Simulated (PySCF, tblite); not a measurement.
# C6H13BClP: geometry, infrared bands and NMR shifts

What infrared bands and NMR shifts should C6H13BClP (`C#C[C@@](Cl)(CC)[B@@H-](C)[PH3+]`) show?

Computed with tblite 0.8.0 and PySCF 2.14.0, with density-fitted response routines of our own, on a single molecule in the gas phase. Atoms are numbered from 0 throughout.

## 1. The starting structure

22 atoms, charge 0, multiplicity 1; geometry from: force field or distance geometry start.

Bonds of the start (Å): C0–C1 1.22, C1–C2 1.46, C2–Cl3 1.79, C2–C4 1.52, C4–C5 1.53, C2–B6 1.58, B6–C7 1.59, B6–P8 1.91, C0–H9 1.06, C4–H10 1.08, C4–H11 1.11, C5–H12 1.09, C5–H13 1.12, C5–H14 1.12, B6–H15 1.21, C7–H16 1.09, C7–H17 1.13, C7–H18 1.12, P8–H19 1.39, P8–H20 1.41, P8–H21 1.40.

## 2. Geometry optimisation with GFN2-xTB

What the job is given:

```
{"job": {"kind": "relax", "xc": "GFN2-xTB", "basis": "xTB"}, "charge": 0, "multiplicity": 1}
C      1.318300     2.337100     0.343700
C      0.850700     1.242800     0.086500
C      0.334500    -0.092100    -0.218400
Cl     0.456000    -0.352500    -1.983300
C      1.300100    -1.073700     0.422500
C      2.641400    -0.786900    -0.244100
B     -1.149700    -0.275600     0.283600
C     -1.698600     1.043100     0.987300
P     -2.348800    -0.695600    -1.140000
H      1.707500     3.293700     0.563000
H      1.403100    -0.917500     1.489200
H      0.980700    -2.127800     0.266300
H      3.070600    -1.751800    -0.529100
H      3.330100    -0.213900     0.422800
H      2.470800    -0.120400    -1.124800
H     -1.204300    -1.183200     1.082900
H     -0.928500     1.774700     1.209800
H     -2.411600     1.508200     0.245000
H     -2.283100     0.768400     1.897300
H     -3.016300    -1.865200    -0.806900
H     -3.209000     0.406700    -1.334500
H     -1.624500    -0.899100    -2.320400
```

Run with:

```sh
$ OMP_NUM_THREADS=1 python probes_run.py task.json out
```

The driver reads the jobs from task.json and runs them one after another.

The log of the run:

```text
step      E/eV     max force
  0    -752.25786    1.919
  1    -752.43247    4.587
  2    -752.62210    1.841
  3    -752.79142    0.820
  4    -752.99612    0.819
  5    -753.11608    0.956
  6    -753.18721    0.557
  7    -753.23749    0.434
  8    -753.28403    0.550
  9    -753.32806    0.613
 10    -753.36542    0.502
 11    -753.38868    0.297
 12    -753.40132    0.270
 13    -753.41230    0.268
 14    -753.42342    0.318
 15    -753.43345    0.274
 16    -753.44204    0.227
 17    -753.44945    0.218
 18    -753.45660    0.269
 19    -753.46434    0.273
 20    -753.47230    0.220
 21    -753.48033    0.233
 22    -753.48922    0.331
 23    -753.49977    0.411
 24    -753.51253    0.402
 25    -753.52648    0.315
 26    -753.53975    0.288
 27    -753.55168    0.347
 28    -753.56242    0.334
 29    -753.57269    0.251
 30    -753.58300    0.257
 31    -753.59413    0.341
 32    -753.60713    0.416
 33    -753.62387    0.441
 34    -753.63506    0.392
 35    -753.65900    0.305
 36    -753.67589    0.296
 37    -753.70097    0.415
 38    -753.72238    0.422
 39    -753.75171    0.427
 40    -753.77664    0.360
 41    -753.79412    0.335
 42    -753.79794    0.377
 43    -753.80887    0.222
 44    -753.81493    0.126
 45    -753.82096    0.183
 46    -753.82482    0.192
 47    -753.82954    0.142
 48    -753.83357    0.130
 49    -753.83830    0.170
 50    -753.84258    0.163
 51    -753.84664    0.122
 52    -753.84979    0.119
 53    -753.85245    0.103
 54    -753.85528    0.159
 55    -753.85851    0.164
 56    -753.86153    0.109
 57    -753.86405    0.108
 58    -753.86642    0.109
 59    -753.86870    0.128
 60    -753.87057    0.098
 61    -753.87195    0.098
 62    -753.87312    0.113
 63    -753.87431    0.086
 64    -753.87540    0.065
 65    -753.87624    0.055
 66    -753.87696    0.077
 67    -753.87774    0.077
 68    -753.87857    0.073
 69    -753.87940    0.062
 70    -753.88032    0.077
 71    -753.88159    0.115
 72    -753.88338    0.125
 73    -753.88533    0.094
 74    -753.88680    0.073
 75    -753.88774    0.070
 76    -753.88852    0.066
 77    -753.88934    0.074
 78    -753.89008    0.071
 79    -753.89066    0.052
 80    -753.89101    0.041
 81    -753.89132    0.044
 82    -753.89165    0.038
 83    -753.89196    0.042
 84    -753.89228    0.043
 85    -753.89263    0.039
 86    -753.89299    0.044
 87    -753.89336    0.049
 88    -753.89376    0.040
 89    -753.89415    0.050
 90    -753.89445    0.035
 91    -753.89466    0.038
 92    -753.89487    0.039
 93    -753.89516    0.046
 94    -753.89557    0.050
 95    -753.89591    0.031
 96    -753.89612    0.028
 97    -753.89629    0.025
 98    -753.89648    0.035
 99    -753.89670    0.035
100    -753.89692    0.038
101    -753.89713    0.029
102    -753.89731    0.028
103    -753.89747    0.032
104    -753.89760    0.058
105    -753.89764    0.122
106    -753.89775    0.018
107    -753.89781    0.032
108    -753.89788    0.041
109    -753.89795    0.031
110    -753.89805    0.024
111    -753.89813    0.018
112    -753.89817    0.021
113    -753.89821    0.016
114    -753.89825    0.018
115    -753.89830    0.017
116    -753.89836    0.021
117    -753.89841    0.019
118    -753.89847    0.016
119    -753.89854    0.021
120    -753.89861    0.021
121    -753.89869    0.023
122    -753.89877    0.019
123    -753.89886    0.020
124    -753.89897    0.027
125    -753.89910    0.032
126    -753.89924    0.031
127    -753.89937    0.026
128    -753.89953    0.032
129    -753.89974    0.041
130    -753.90004    0.050
131    -753.90040    0.057
132    -753.90077    0.048
133    -753.90110    0.038
134    -753.90139    0.043
135    -753.90165    0.044
136    -753.90190    0.031
137    -753.90209    0.028
138    -753.90224    0.032
139    -753.90240    0.042
140    -753.90256    0.040
141    -753.90269    0.029
142    -753.90281    0.033
143    -753.90297    0.042
144    -753.90320    0.051
145    -753.90350    0.080
146    -753.90382    0.041
147    -753.90416    0.044
148    -753.90452    0.058
149    -753.90512    0.089
150    -753.90598    0.104
151    -753.90703    0.103
152    -753.90805    0.067
153    -753.90909    0.074
154    -753.90993    0.102
155    -753.91086    0.138
156    -753.91173    0.057
157    -753.91231    0.068
158    -753.91266    0.051
159    -753.91300    0.054
160    -753.91321    0.048
161    -753.91336    0.034
162    -753.91355    0.042
163    -753.91377    0.032
164    -753.91397    0.034
165    -753.91411    0.027
166    -753.91424    0.023
167    -753.91441    0.028
168    -753.91462    0.029
169    -753.91482    0.025
170    -753.91499    0.024
171    -753.91518    0.031
172    -753.91543    0.040
173    -753.91570    0.043
174    -753.91592    0.034
175    -753.91612    0.032
176    -753.91638    0.044
177    -753.91671    0.045
178    -753.91704    0.045
179    -753.91724    0.030
180    -753.91738    0.029
181    -753.91749    0.033
182    -753.91764    0.031
183    -753.91776    0.024
184    -753.91783    0.022
185    -753.91788    0.016
186    -753.91792    0.016
187    -753.91795    0.014
188    -753.91797    0.007
```

Along the way: (not every step is listed)

```tsv
step	energy from step 0 (eV)	largest force (eV/Å)
0	0.0000	1.9193
1	-0.1746	4.5868
2	-0.3642	1.8409
3	-0.5336	0.8204
4	-0.7383	0.8194
5	-0.8582	0.9559
6	-0.9293	0.5569
7	-0.9796	0.4336
8	-1.0262	0.5495
25	-1.2686	0.3151
42	-1.5401	0.3768
59	-1.6108	0.1284
76	-1.6307	0.0664
93	-1.6373	0.0460
110	-1.6402	0.0240
127	-1.6415	0.0261
144	-1.6453	0.0507
161	-1.6555	0.0340
178	-1.6592	0.0449
183	-1.6599	0.0238
184	-1.6600	0.0220
185	-1.6600	0.0164
186	-1.6601	0.0163
187	-1.6601	0.0145
188	-1.6601	0.0073
```

Close pairs (by a distance rule), those that changed most:

```tsv
bond	before (Å)	after (Å)	change (Å)
C2–B6	1.578	1.660	+0.083
B6–P8	1.908	1.958	+0.050
C2–Cl3	1.788	1.835	+0.047
C7–H17	1.129	1.090	-0.039
P8–H20	1.412	1.376	-0.035
B6–C7	1.592	1.627	+0.034
C5–H14	1.118	1.088	-0.030
C5–H13	1.117	1.088	-0.029
```

The next job starts from the end point, and lists it.

## 3. Harmonic vibrations with GFN2-xTB

What the job is given:

```
{"job": {"kind": "ir", "xc": "GFN2-xTB", "basis": "xTB"}, "charge": 0, "multiplicity": 1}
C      1.495209     2.364938     0.845495
C      1.005334     1.345061     0.450333
C      0.389729     0.143762    -0.040597
Cl     0.109419     0.389412    -1.837020
C      1.321211    -1.058869     0.104346
C      2.679103    -0.885897    -0.566437
B     -1.121312    -0.130827     0.589601
C     -1.979313     1.220568     0.878351
P     -2.056952    -0.955561    -0.920324
H      1.923153     3.250172     1.210671
H      1.462439    -1.222128     1.175564
H      0.814243    -1.940559    -0.302665
H      3.295870    -1.766232    -0.398810
H      3.191825    -0.017381    -0.159088
H      2.565315    -0.745456    -1.639036
H     -1.111336    -0.910895     1.489292
H     -1.587824     1.757761     1.738949
H     -1.958252     1.914081     0.037115
H     -3.026805     0.999444     1.090712
H     -3.213468    -1.638133    -0.543278
H     -2.656393    -0.151263    -1.862697
H     -1.551605    -1.942615    -1.742112
```

The log of the run:

```text
mode    cm-1     km/mol
  1      46.7      2.40
  2     101.4      0.82
  3     109.9      0.64
  4     134.8      0.90
  5     149.8      3.43
  6     172.7     11.11
  7     184.3      6.54
  8     193.6     11.85
  9     209.2      2.85
 10     240.2      4.31
 11     296.7      1.87
 12     319.8      1.00
 13     345.0      0.61
 14     361.9      0.08
 15     416.7      3.64
 16     455.8      0.74
 17     472.2      0.42
 18     523.4      2.53
 19     538.4      6.71
 20     570.8      4.69
 21     637.9     18.70
 22     670.5     11.80
 23     758.9      8.06
 24     822.3     14.17
 25     851.3      3.70
 26     892.8      6.77
 27     928.0     16.10
 28     955.8    133.38
 29     991.3     88.84
 30    1007.5      8.70
 31    1058.8     27.99
 32    1074.7     10.10
 33    1090.0     40.88
 34    1099.2     55.53
 35    1114.2     38.14
 36    1134.7     23.22
 37    1184.4      1.76
 38    1255.8      2.01
 39    1327.5      2.60
 40    1400.2      8.09
 41    1412.7      7.46
 42    1473.0      1.75
 43    1498.3      3.19
 44    1502.0      3.25
 45    1508.5      0.21
 46    1517.5      1.71
 47    2267.9      6.71
 48    2292.3    284.17
 49    2386.1    140.69
 50    2428.1     97.40
 51    2455.5    147.09
 52    2932.0     54.68
 53    2974.9     16.23
 54    2982.4     59.09
 55    2997.8     40.14
 56    3031.3     47.40
 57    3037.7     27.46
 58    3039.2     29.52
 59    3042.6     17.01
 60    3395.7      2.85
```

The strongest bands and the atoms that carry them (share of the mass-weighted mode):

```tsv
cm⁻¹	km/mol	atoms
956	133.4	H15 35 %, C2 14 %, B6 14 %
991	88.8	C2 23 %, H15 16 %, B6 15 %
1099	55.5	C4 18 %, H15 15 %, C5 12 %, H14 10 %
2292	284.2	H19 97 %
2386	140.7	H21 91 %
2428	97.4	H20 90 %
2456	147.1	H15 92 %
2982	59.1	H18 81 %, H17 11 %
```

## 4. Shielding tensors: PBE0/pcSseg-1

The job, as its differences from that of step 3:

```diff
@@ -1,2 +1,2 @@
-{"job": {"kind": "ir", "xc": "GFN2-xTB", "basis": "xTB"}, "charge": 0, "multiplicity": 1}
+{"job": {"kind": "nmr", "xc": "PBE0", "basis": "pcSseg-1"}, "charge": 0, "multiplicity": 1}
 C      1.495209     2.364938     0.845495
```

Method: GIAO PBE0/pcSseg-1 NMR shielding, non-relativistic, gas phase.

The log of the run:

```text
coarse grid: 18912 points
cycle   1  E = -1061.9586581919  dE =  9.947e-01  |g| = 5.743e-01  |ddm| = 4.324e+00
cycle   2  E = -1061.9438078214  dE =  1.485e-02  |g| = 6.246e-01  |ddm| = 1.608e+00
cycle   3  E = -1062.0513176202  dE = -1.075e-01  |g| = 6.291e-02  |ddm| = 8.876e-01
cycle   4  E = -1062.0520429304  dE = -7.253e-04  |g| = 3.470e-02  |ddm| = 1.249e-01
cycle   5  E = -1062.0522416837  dE = -1.988e-04  |g| = 1.902e-02  |ddm| = 4.120e-02
cycle   6  E = -1062.0523300263  dE = -8.834e-05  |g| = 3.840e-03  |ddm| = 2.072e-02
cycle   7  E = -1062.0523334820  dE = -3.456e-06  |g| = 7.613e-04  |ddm| = 5.553e-03
final grid: 171968 points
cycle   8  E = -1062.1060101620  dE = -6.132e-05  |g| = 8.994e-03  |ddm| = 6.986e-02
cycle   9  E = -1062.1059983590  dE =  1.180e-05  |g| = 1.105e-02  |ddm| = 2.329e-02
cycle  10  E = -1062.1060290345  dE = -3.068e-05  |g| = 2.822e-03  |ddm| = 1.442e-02
cycle  11  E = -1062.1060308510  dE = -1.817e-06  |g| = 6.131e-04  |ddm| = 2.737e-03
cycle  12  E = -1062.1060309386  dE = -8.760e-08  |g| = 1.344e-04  |ddm| = 6.234e-04
cycle  13  E = -1062.1060309427  dE = -4.100e-09  |g| = 4.314e-05  |ddm| = 2.074e-04
cycle  14  E = -1062.1060309431  dE = -4.563e-10  |g| = 9.142e-06  |ddm| = 6.865e-05
converged SCF energy = -1062.1060309431

GIAO shielding tensors (ppm)
atom      isotropic    diamagn.    paramagn.     s11        s22        s33       span
  0 C       99.583     259.491    -159.908     40.120     43.910    214.719    174.599
  1 C       96.341     260.095    -163.754     -6.354     -5.052    300.428    306.783
  2 C      115.734     245.275    -129.540     78.410    114.828    153.965     75.555
  3 Cl     653.044    1149.992    -496.947    372.437    649.841    936.855    564.418
  4 C      144.161     244.606    -100.444    128.151    140.937    163.396     35.245
  5 C      174.550     245.807     -71.257    164.005    172.138    187.508     23.504
  6 B      118.282     180.879     -62.596    101.428    117.444    135.974     34.546
  7 C      184.908     246.933     -62.025    180.722    185.730    188.272      7.550
  8 P      498.880     966.231    -467.351    446.907    499.294    550.438    103.532
  9 H       29.327      34.948      -5.621     24.080     25.179     38.723     14.643
 10 H       29.728      30.155      -0.427     24.738     29.143     35.302     10.564
 11 H       29.897      31.248      -1.352     24.710     31.369     33.610      8.899
 12 H       30.744      27.123       3.621     25.718     27.602     38.911     13.192
 13 H       30.029      28.854       1.175     24.465     29.981     35.641     11.176
 14 H       30.122      29.816       0.305     24.614     31.037     34.715     10.101
 15 H       29.278      28.614       0.664     26.982     28.505     32.348      5.366
 16 H       30.806      29.630       1.176     25.650     28.775     37.992     12.342
 17 H       31.301      30.204       1.097     27.657     30.605     35.641      7.984
 18 H       31.812      28.987       2.825     26.811     29.291     39.333     12.522
 19 H       28.234      28.452      -0.218     23.550     23.968     37.185     13.635
 20 H       28.091      30.314      -2.223     23.521     26.421     34.331     10.810
 21 H       27.699      30.130      -2.431     22.364     26.163     34.571     12.206
```

It took 2.6 min on 1 thread of Intel Xeon at 2.50GHz, shared host; peak memory 0.97 GiB.

The references, computed at this level on geometries of the same kind, shield at (ppm): 1H TMS 31.72, 13C TMS 186.9, 31P H3PO4 318.4, 11B BF3·OEt2 100.1, 35Cl HCl 950. Their shielding less the atom's gives the shift. The references are single molecules in the gas phase, so shifts against H2O, NH3, PH3, H3PO4 or CFCl3 are not on the usual liquid scales and can be off by tens of ppm. Atoms listed in one row are averaged.

```tsv
atoms	environment	σ (ppm)	δ (ppm)	δ scaled to CDCl3
C1	alkyne carbon	96.3	90.6	86.5
C0	terminal alkyne carbon	99.6	87.3	83.3
C2	propargylic fully substituted sp3 carbon bonded to B and Cl	115.7	71.2	67.6
C4	sp3 CH2	144.2	42.8	39.8
C5	methyl carbon	174.6	12.4	10.2
C7	methyl carbon bonded to B	184.9	2.0	0.1
H19, H20, H21	hydrogen on a phosphorus bonded to B	28.01	3.71	–
H15	hydrogen on a boron bonded to 2 C, P	29.28	2.44	–
H9	hydrogen on a terminal alkyne carbon	29.33	2.39	2.36
H10	hydrogen on an sp3 CH2	29.73	1.99	1.98
H11	hydrogen on an sp3 CH2	29.90	1.82	1.82
H12, H13, H14	hydrogen on a methyl carbon	30.30	1.42	1.44
H16, H17, H18	hydrogen on a methyl carbon bonded to B	31.31	0.41	0.49
Cl3	chlorine bonded to C	653	297	–
B6	boron bonded to 2 C, P, H	118.3	-18.2	–
P8	phosphorus bonded to B, 3 H	498.9	-180.5	–
```

The scaled column applies a straight-line fit of computed shieldings to shifts measured in CDCl3, with any fitted terms for Cl, Br or S neighbours (root-mean-square error 0.16 ppm for H, 1.9 ppm for C).

The run also stored atomic charges by several schemes (e):

```tsv
atoms	Mulliken	IAO	Hirshfeld	ESP fit
C0	-0.41	-0.24	-0.10	-0.38
C1	0.52	-0.02	-0.03	-0.02
C2	-0.69	-0.05	0.01	-0.03
Cl3	-0.10	-0.14	-0.01	-0.16
C4	-0.13	-0.23	-0.07	0.07
C5	-0.24	-0.42	-0.13	-0.26
B6	0.06	-0.25	-0.04	0.47
C7	-0.45	-0.54	-0.21	-0.60
P8	0.07	0.57	0.27	0.00
```

Mayer bond orders: C0–C1 2.45, C1–C2 0.94, C2–Cl3 0.99, C2–C4 1.00, C4–C5 1.06, C2–B6 0.73, B6–C7 1.04, B6–P8 0.69.

## 5. Results

```
                                                              quantity                                         value
                             strongest single infrared mode (GFN2-xTB)                         2292 cm⁻¹, 284 km/mol
                                          zero-point energy (GFN2-xTB)                                106.2 kcal/mol
                                13C shifts against TMS (PBE0/pcSseg-1)         90.6, 87.3, 71.2, 42.8, 12.4, 2.0 ppm
1H shifts against TMS (PBE0/pcSseg-1, means over atoms taken as alike)  3.71, 2.44, 2.39, 1.99, 1.82, 1.42, 0.41 ppm
                               35Cl shifts against HCl (PBE0/pcSseg-1)                                       297 ppm
                           11B shifts against BF3·OEt2 (PBE0/pcSseg-1)                                     -18.2 ppm
                              31P shifts against H3PO4 (PBE0/pcSseg-1)                                    -180.5 ppm
```

**Reading.** The optimisation took 188 steps and gained 1.660 eV; among the close pairs (by a distance rule), C2–B6 changed most, from 1.578 to 1.660 Å. No mode is imaginary among the 60: a minimum at this level. The strongest single mode, at 2292 cm⁻¹, moves mainly H19. Unscaled tight-binding wavenumbers are off by several per cent, some by more. Its intensities can rank the bands wrongly. At PBE0/pcSseg-1: Shielding is most anisotropic at Cl3 (span 564 ppm, paramagnetic term -497 ppm).
